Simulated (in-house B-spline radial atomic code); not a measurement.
**Mc⁴⁺: excited configurations**

How much energy does it take to promote electrons of Mc⁴⁺ to other shells? Each configuration is solved by itself and compared with the reference.

Method: scalar-relativistic (spin-free one-electron X2C) r2SCAN0, spin-polarised, spherical density, exact exchange averaged over the configuration, Fermi nucleus, basis-set limit. Code: in-house B-spline radial atomic code version 1.

## 1. The atom as given

```
element       : moscovium (Z = 115)
charge        : +4
electrons     : 111
configuration : [Rn] 5f14 6d10 7s1
Hamiltonian   : scalar-relativistic (X2C)
nucleus       : Fermi, rms radius 6.104 fm
```

Outer shells as boxes (Hund's rule):

[Rn] 5f14 6d10 7s1
```
[Rn] core
5f [↑↓][↑↓][↑↓][↑↓][↑↓][↑↓][↑↓]
6d [↑↓][↑↓][↑↓][↑↓][↑↓]
7s [↑ ]
```

Where spins are not typed, each open shell is filled with up spins first.

The configuration is taken from the isoelectronic series, and need not be the lowest at this charge.

Settings of the run:

```ini
Z = 115
electrons = 111.0
configuration = [Rn] 5f14 6d10 7s1
hamiltonian = x2c
method = r2scan0
spin_polarised = True
nucleus = fermi
rms_radius = 6.103572572549927
mass_number = 290
atomic_mass = 290.196235
speed_of_light = 137.035999084
exact_exchange = averaged over the configuration
```

This reference run was done before. Its total energy is -50560.343868 hartree, and its levels are (the highest eight at most):

```
orbital  occupation  energy (eV)  <r> (bohr)
6s down           1      -221.06      0.8699
  5f up           7      -156.08      0.6569
5f down           7      -156.00      0.6568
  6p up           3      -132.58       1.071
6p down           3      -132.40       1.067
  6d up           5      -62.326       1.427
6d down           5      -61.652       1.415
  7s up           1      -56.111       1.910
```

## 2. Run with [Xe] 4f14 5d9 5f14 6s2 6p6 6d10 7s1 8s1

The settings differ from step 1 so:

```diff
@@ -2,3 +2,3 @@
 electrons = 111.0
-configuration = [Rn] 5f14 6d10 7s1
+configuration = [Xe] 4f14 5d9 5f14 6s2 6p6 6d10 7s1 8s1
 hamiltonian = x2c
```

Launch:

```
> python run_scf.py task.json out
```

task.json lists these runs, among others, and the program works through them in turn.

The program writes no log. Results of the run, from its result record (rounded, main fields):

```text
{
  "status": "converged",
  "iterations": 8,
  "energy [hartree]": {"total": -50547.1374615, "kinetic": 74444.3693086, "nuclear": -141954.559901, "coulomb": 17716.1534133, "exact_exchange": -184.680166576, "xc": -568.420116067},
  "orbitals [hartree, bohr; first row names the columns]": [
    ["name", "occ", "eps", "<r>"],
    ["1s up", 1.0, -7569.0051, 0.008231],
    ["1s down", 1.0, -7568.999, 0.008231],
    ["2s up", 1.0, -1565.6137, 0.037784],
    ["2s down", 1.0, -1565.5888, 0.037784],
    ["2p up", 3.0, -1175.7367, 0.038802],
    ["2p down", 3.0, -1175.713, 0.038802],
    ["3s up", 1.0, -425.99363, 0.10152],
    ["3s down", 1.0, -425.98308, 0.10152],
    ["3p up", 3.0, -321.84717, 0.11105],
    ["3p down", 3.0, -321.83726, 0.11105],
    ["3d up", 5.0, -253.28905, 0.10466],
    ["3d down", 5.0, -253.26953, 0.10466],
    ["4s up", 1.0, -125.99576, 0.21822],
    ["4s down", 1.0, -125.97036, 0.21825],
    ["4p up", 3.0, -92.053402, 0.24473],
    ["4p down", 3.0, -92.035667, 0.24474],
    ["4d up", 5.0, -66.272312, 0.25585],
    ["4d down", 5.0, -66.248682, 0.25592],
    ["5s up", 1.0, -35.594294, 0.43118],
    ["5s down", 1.0, -35.513334, 0.43093],
    ["5p up", 3.0, -24.170684, 0.49573],
    ["5p down", 3.0, -24.066548, 0.49559],
    ["4f up", 7.0, -44.289376, 0.24263],
    ["4f down", 7.0, -44.269878, 0.2426],
    ["5d up", 5.0, -14.696754, 0.5603],
    ["5d down", 4.0, -14.619381, 0.56126],
    ["5f up", 7.0, -6.3982633, 0.64775],
    ["5f down", 7.0, -6.3248358, 0.64925],
    ["6s up", 1.0, -8.6598671, 0.86036],
    ["6s down", 1.0, -8.621393, 0.86241],
    ["6p up", 3.0, -5.3101983, 1.0531],
    ["6p down", 3.0, -5.2882434, 1.0509],
    ["6d up", 5.0, -2.6194684, 1.373],
    ["6d down", 5.0, -2.5852656, 1.3648],
    ["7s up", 1.0, -2.2832683, 1.8414],
    ["8s up", 1.0, -0.98675113, 3.7377]
  ],
  "sum_r [bohr^k]": {"-1": 1352.633, "1": 55.36543, "2": 63.80382},
  "energy_minus_base [hartree]": 13.2064067
}
```

Run time: 0.94 s. Hardware: 1 thread, shared host.

energy_minus_base is the energy less that of the reference run. Meta-GGA runs start from a PBE run whose iterations are not counted.

## 3. Run with [Xe] 4f14 5d9 5f14 6s2 6p6 6d10 7s1 7p1

The settings differ from step 2 so:

```diff
@@ -2,3 +2,3 @@
 electrons = 111.0
-configuration = [Xe] 4f14 5d9 5f14 6s2 6p6 6d10 7s1 8s1
+configuration = [Xe] 4f14 5d9 5f14 6s2 6p6 6d10 7s1 7p1
 hamiltonian = x2c
```

From the record:

```text
{
  "status": "converged",
  "iterations": 8,
  "energy [hartree]": {"total": -50547.6590463, "kinetic": 74444.4985056, "nuclear": -141968.492688, "coulomb": 17729.5444729, "exact_exchange": -184.67332605, "xc": -568.536010995},
  "orbitals [hartree, bohr; first row names the columns]": [
    ["name", "occ", "eps", "<r>"],
    ["1s up", 1.0, -7568.8792, 0.008231],
    ["1s down", 1.0, -7568.8732, 0.008231],
    ["2s up", 1.0, -1565.4891, 0.037784],
    ["2s down", 1.0, -1565.4647, 0.037784],
    ["2p up", 3.0, -1175.6126, 0.038802],
    ["2p down", 3.0, -1175.5885, 0.038802],
    ["3s up", 1.0, -425.87051, 0.10152],
    ["3s down", 1.0, -425.85996, 0.10152],
    ["3p up", 3.0, -321.72439, 0.11105],
    ["3p down", 3.0, -321.71411, 0.11105],
    ["3d up", 5.0, -253.16614, 0.10466],
    ["3d down", 5.0, -253.14653, 0.10466],
    ["4s up", 1.0, -125.87318, 0.21822],
    ["4s down", 1.0, -125.84764, 0.21825],
    ["4p up", 3.0, -91.931176, 0.24473],
    ["4p down", 3.0, -91.913031, 0.24474],
    ["4d up", 5.0, -66.149913, 0.25585],
    ["4d down", 5.0, -66.126114, 0.25592],
    ["5s up", 1.0, -35.473086, 0.43118],
    ["5s down", 1.0, -35.391101, 0.43094],
    ["5p up", 3.0, -24.049723, 0.49572],
    ["5p down", 3.0, -23.944598, 0.49559],
    ["4f up", 7.0, -44.166993, 0.24263],
    ["4f down", 7.0, -44.147321, 0.2426],
    ["5d up", 5.0, -14.575628, 0.56034],
    ["5d down", 4.0, -14.497662, 0.56127],
    ["5f up", 7.0, -6.2777869, 0.64783],
    ["5f down", 7.0, -6.2034247, 0.64931],
    ["6s up", 1.0, -8.5422484, 0.86028],
    ["6s down", 1.0, -8.5005068, 0.86255],
    ["6p up", 3.0, -5.1918778, 1.0533],
    ["6p down", 3.0, -5.1688397, 1.0513],
    ["6d up", 5.0, -2.5085201, 1.386],
    ["6d down", 5.0, -2.4691369, 1.368],
    ["7s up", 1.0, -2.2179697, 1.8783],
    ["7p up", 1.0, -1.4607679, 2.3953]
  ],
  "sum_r [bohr^k]": {"-1": 1352.751, "1": 54.14398, "2": 55.29145},
  "energy_minus_base [hartree]": 12.6848219
}
```

Run time: 0.96 s. Hardware: 1 thread, shared host.

## 4. Run with [Rn] 5f14 6d9 6f1 7s1

The settings differ from step 3 so:

```diff
@@ -2,3 +2,3 @@
 electrons = 111.0
-configuration = [Xe] 4f14 5d9 5f14 6s2 6p6 6d10 7s1 7p1
+configuration = [Rn] 5f14 6d9 6f1 7s1
 hamiltonian = x2c
```

From the record:

```text
{
  "status": "converged",
  "iterations": 7,
  "energy [hartree]": {"total": -50558.8408391, "kinetic": 74454.4210016, "nuclear": -142032.365159, "coulomb": 17773.614988, "exact_exchange": -185.180630155, "xc": -569.331039997},
  "orbitals [hartree, bohr; first row names the columns]": [
    ["name", "occ", "eps", "<r>"],
    ["1s up", 1.0, -7568.3093, 0.008231],
    ["1s down", 1.0, -7568.3051, 0.008231],
    ["2s up", 1.0, -1564.9033, 0.037784],
    ["2s down", 1.0, -1564.8982, 0.037784],
    ["2p up", 3.0, -1175.0265, 0.038803],
    ["2p down", 3.0, -1175.0227, 0.038803],
    ["3s up", 1.0, -425.33271, 0.10153],
    ["3s down", 1.0, -425.3293, 0.10153],
    ["3p up", 3.0, -321.19006, 0.11106],
    ["3p down", 3.0, -321.1874, 0.11106],
    ["3d up", 5.0, -252.6246, 0.10467],
    ["3d down", 5.0, -252.62082, 0.10467],
    ["4s up", 1.0, -125.3646, 0.21825],
    ["4s down", 1.0, -125.35895, 0.21826],
    ["4p up", 3.0, -91.43124, 0.24477],
    ["4p down", 3.0, -91.427324, 0.24477],
    ["4d up", 5.0, -65.651503, 0.25592],
    ["4d down", 5.0, -65.646761, 0.25591],
    ["5s up", 1.0, -35.01526, 0.43167],
    ["5s down", 1.0, -35.003061, 0.43171],
    ["5p up", 3.0, -23.624242, 0.49692],
    ["5p down", 3.0, -23.614021, 0.49693],
    ["4f up", 7.0, -43.667976, 0.24272],
    ["4f down", 7.0, -43.663689, 0.24272],
    ["5d up", 5.0, -14.191267, 0.5631],
    ["5d down", 5.0, -14.180829, 0.5632],
    ["6s up", 1.0, -8.3433987, 0.86868],
    ["6s down", 1.0, -8.3162172, 0.86755],
    ["6p up", 3.0, -5.0762245, 1.0674],
    ["6p down", 3.0, -5.0274984, 1.0607],
    ["5f up", 7.0, -5.9507518, 0.65644],
    ["5f down", 7.0, -5.93881, 0.6557],
    ["6d up", 5.0, -2.4670964, 1.4065],
    ["6d down", 4.0, -2.3951422, 1.3924],
    ["6f up", 1.0, -0.83964843, 2.6571],
    ["7s up", 1.0, -2.1860748, 1.88]
  ],
  "sum_r [bohr^k]": {"-1": 1353.303, "1": 54.02447, "2": 56.31849},
  "energy_minus_base [hartree]": 1.5030291
}
```

Wall time 0.87 s (1 thread, shared host).

## 5. Configuration [Rn] 5f14 6d9 7s1 7p1

The settings differ from step 4 so:

```diff
@@ -2,3 +2,3 @@
 electrons = 111.0
-configuration = [Rn] 5f14 6d9 6f1 7s1
+configuration = [Rn] 5f14 6d9 7s1 7p1
 hamiltonian = x2c
```

From the record:

```text
{
  "status": "converged",
  "iterations": 8,
  "energy [hartree]": {"total": -50559.4524493, "kinetic": 74455.3723078, "nuclear": -142036.168689, "coulomb": 17775.9039399, "exact_exchange": -185.192691203, "xc": -569.367316586},
  "orbitals [hartree, bohr; first row names the columns]": [
    ["name", "occ", "eps", "<r>"],
    ["1s up", 1.0, -7568.2776, 0.008231],
    ["1s down", 1.0, -7568.2722, 0.008231],
    ["2s up", 1.0, -1564.8767, 0.037785],
    ["2s down", 1.0, -1564.8713, 0.037785],
    ["2p up", 3.0, -1175.0004, 0.038803],
    ["2p down", 3.0, -1174.9958, 0.038803],
    ["3s up", 1.0, -425.31047, 0.10153],
    ["3s down", 1.0, -425.3071, 0.10153],
    ["3p up", 3.0, -321.16797, 0.11106],
    ["3p down", 3.0, -321.16536, 0.11106],
    ["3d up", 5.0, -252.60242, 0.10467],
    ["3d down", 5.0, -252.59888, 0.10467],
    ["4s up", 1.0, -125.34371, 0.21825],
    ["4s down", 1.0, -125.33722, 0.21826],
    ["4p up", 3.0, -91.410447, 0.24477],
    ["4p down", 3.0, -91.405612, 0.24477],
    ["4d up", 5.0, -65.6305, 0.25592],
    ["4d down", 5.0, -65.625159, 0.25592],
    ["5s up", 1.0, -34.995607, 0.43166],
    ["5s down", 1.0, -34.982169, 0.43171],
    ["5p up", 3.0, -23.604188, 0.49693],
    ["5p down", 3.0, -23.593272, 0.49693],
    ["4f up", 7.0, -43.646843, 0.24273],
    ["4f down", 7.0, -43.642465, 0.24272],
    ["5d up", 5.0, -14.171149, 0.56317],
    ["5d down", 5.0, -14.160162, 0.56322],
    ["6s up", 1.0, -8.3303514, 0.86848],
    ["6s down", 1.0, -8.2973616, 0.86783],
    ["6p up", 3.0, -5.0612423, 1.0671],
    ["6p down", 3.0, -5.0117656, 1.0612],
    ["5f up", 7.0, -5.9314448, 0.6566],
    ["5f down", 7.0, -5.9187051, 0.65582],
    ["6d up", 5.0, -2.4502723, 1.4109],
    ["6d down", 4.0, -2.3816073, 1.3925],
    ["7s up", 1.0, -2.1969165, 1.8954],
    ["7p up", 1.0, -1.4488112, 2.4152]
  ],
  "sum_r [bohr^k]": {"-1": 1353.335, "1": 53.82362, "2": 54.82362},
  "energy_minus_base [hartree]": 0.891418879
}
```

It took 0.97 s on 1 thread, shared host.

## 6. Configuration [Xe] 4f14 5d9 5f14 6s2 6p6 6d10 7s1 8d1

The settings differ from step 5 so:

```diff
@@ -2,3 +2,3 @@
 electrons = 111.0
-configuration = [Rn] 5f14 6d9 7s1 7p1
+configuration = [Xe] 4f14 5d9 5f14 6s2 6p6 6d10 7s1 8d1
 hamiltonian = x2c
```

From the record:

```text
{
  "status": "converged",
  "iterations": 8,
  "energy [hartree]": {"total": -50546.6793491, "kinetic": 74443.3346318, "nuclear": -141942.496325, "coulomb": 17705.4816361, "exact_exchange": -184.643467095, "xc": -568.355825184},
  "orbitals [hartree, bohr; first row names the columns]": [
    ["name", "occ", "eps", "<r>"],
    ["1s up", 1.0, -7569.1046, 0.008231],
    ["1s down", 1.0, -7569.0996, 0.008231],
    ["2s up", 1.0, -1565.7109, 0.037784],
    ["2s down", 1.0, -1565.6864, 0.037784],
    ["2p up", 3.0, -1175.834, 0.038802],
    ["2p down", 3.0, -1175.8104, 0.038802],
    ["3s up", 1.0, -426.09036, 0.10152],
    ["3s down", 1.0, -426.08025, 0.10152],
    ["3p up", 3.0, -321.9441, 0.11105],
    ["3p down", 3.0, -321.9344, 0.11105],
    ["3d up", 5.0, -253.38599, 0.10466],
    ["3d down", 5.0, -253.36654, 0.10466],
    ["4s up", 1.0, -126.09234, 0.21822],
    ["4s down", 1.0, -126.0675, 0.21825],
    ["4p up", 3.0, -92.150137, 0.24473],
    ["4p down", 3.0, -92.132782, 0.24474],
    ["4d up", 5.0, -66.369102, 0.25584],
    ["4d down", 5.0, -66.345762, 0.25592],
    ["5s up", 1.0, -35.690611, 0.43118],
    ["5s down", 1.0, -35.610233, 0.43093],
    ["5p up", 3.0, -24.267158, 0.49571],
    ["5p down", 3.0, -24.163365, 0.49558],
    ["4f up", 7.0, -44.386208, 0.24263],
    ["4f down", 7.0, -44.366962, 0.2426],
    ["5d up", 5.0, -14.792953, 0.56028],
    ["5d down", 4.0, -14.716075, 0.56125],
    ["5f up", 7.0, -6.4942032, 0.64771],
    ["5f down", 7.0, -6.4212619, 0.64921],
    ["6s up", 1.0, -8.7546903, 0.86042],
    ["6s down", 1.0, -8.7171177, 0.86237],
    ["6p up", 3.0, -5.4049945, 1.0526],
    ["6p down", 3.0, -5.3835108, 1.0508],
    ["6d up", 5.0, -2.7116728, 1.3719],
    ["6d down", 5.0, -2.6789484, 1.3627],
    ["7s up", 1.0, -2.3711104, 1.8397],
    ["8d up", 1.0, -0.55018549, 5.9474]
  ],
  "sum_r [bohr^k]": {"-1": 1352.525, "1": 57.55483, "2": 87.75312},
  "energy_minus_base [hartree]": 13.6645191
}
```

It took 1 s on 1 thread, shared host.

## 7. Run with [Xe] 4f14 5d9 5f14 6s2 6p6 6d10 7s1 8p1

The settings differ from step 6 so:

```diff
@@ -2,3 +2,3 @@
 electrons = 111.0
-configuration = [Xe] 4f14 5d9 5f14 6s2 6p6 6d10 7s1 8d1
+configuration = [Xe] 4f14 5d9 5f14 6s2 6p6 6d10 7s1 8p1
 hamiltonian = x2c
```

From the record:

```text
{
  "status": "converged",
  "iterations": 8,
  "energy [hartree]": {"total": -50546.9101198, "kinetic": 74443.6798146, "nuclear": -141948.534444, "coulomb": 17710.9838592, "exact_exchange": -184.646513695, "xc": -568.39283588},
  "orbitals [hartree, bohr; first row names the columns]": [
    ["name", "occ", "eps", "<r>"],
    ["1s up", 1.0, -7569.0528, 0.008231],
    ["1s down", 1.0, -7569.0474, 0.008231],
    ["2s up", 1.0, -1565.6604, 0.037784],
    ["2s down", 1.0, -1565.636, 0.037784],
    ["2p up", 3.0, -1175.7836, 0.038802],
    ["2p down", 3.0, -1175.7599, 0.038802],
    ["3s up", 1.0, -426.04035, 0.10152],
    ["3s down", 1.0, -426.0301, 0.10152],
    ["3p up", 3.0, -321.8941, 0.11105],
    ["3p down", 3.0, -321.88424, 0.11105],
    ["3d up", 5.0, -253.33593, 0.10466],
    ["3d down", 5.0, -253.31651, 0.10466],
    ["4s up", 1.0, -126.04239, 0.21822],
    ["4s down", 1.0, -126.01738, 0.21825],
    ["4p up", 3.0, -92.100222, 0.24473],
    ["4p down", 3.0, -92.082663, 0.24474],
    ["4d up", 5.0, -66.319087, 0.25585],
    ["4d down", 5.0, -66.295678, 0.25592],
    ["5s up", 1.0, -35.640889, 0.43118],
    ["5s down", 1.0, -35.56022, 0.43093],
    ["5p up", 3.0, -24.217416, 0.49572],
    ["5p down", 3.0, -24.113391, 0.49558],
    ["4f up", 7.0, -44.336198, 0.24263],
    ["4f down", 7.0, -44.316878, 0.2426],
    ["5d up", 5.0, -14.74321, 0.5603],
    ["5d down", 4.0, -14.666147, 0.56126],
    ["5f up", 7.0, -6.4446194, 0.64772],
    ["5f down", 7.0, -6.3714404, 0.64923],
    ["6s up", 1.0, -8.7057896, 0.86035],
    ["6s down", 1.0, -8.6675898, 0.8624],
    ["6p up", 3.0, -5.355618, 1.0528],
    ["6p down", 3.0, -5.3342726, 1.0508],
    ["6d up", 5.0, -2.6638324, 1.3729],
    ["6d down", 5.0, -2.630166, 1.3636],
    ["7s up", 1.0, -2.3291629, 1.8368],
    ["8p up", 1.0, -0.77026666, 4.5648]
  ],
  "sum_r [bohr^k]": {"-1": 1352.578, "1": 56.17972, "2": 71.38667},
  "energy_minus_base [hartree]": 13.4337484
}
```

Run time: 1 s. Hardware: 1 thread, shared host.

## 8. Energies above the reference

| net move | configuration | 2|M_S|+1 | energy above the reference (eV) | largest <r> (bohr) |
| --- | --- | --- | --- | --- |
| 6d → 7p | [Rn] 5f14 6d9 7s1 7p1 | 4 | 24.257 | 2.42 |
| 6d → 6f | [Rn] 5f14 6d9 6f1 7s1 | 4 | 40.900 | 2.66 |
| 5d → 7p | [Xe] 4f14 5d9 5f14 6s2 6p6 6d10 7s1 7p1 | 4 | 345.17 | 2.40 |
| 5d → 8s | [Xe] 4f14 5d9 5f14 6s2 6p6 6d10 7s1 8s1 | 4 | 359.36 | 3.74 |
| 5d → 8p | [Xe] 4f14 5d9 5f14 6s2 6p6 6d10 7s1 8p1 | 4 | 365.55 | 4.56 |
| 5d → 8d | [Xe] 4f14 5d9 5f14 6s2 6p6 6d10 7s1 8d1 | 4 | 371.83 | 5.95 |

**Reading.** The lowest of them is 6d → 7p at 24.257 eV and the highest 5d → 8d at 371.83 eV. 4 of them lie more than 60 % above minus the reference's highest level (56.111 eV), in the range where a state can decay by emitting an electron. The reference has 2|M_S|+1 = 2; 6 of the configurations differ from it in spin. These are spherical averages at the typed spins, not spectroscopic levels.
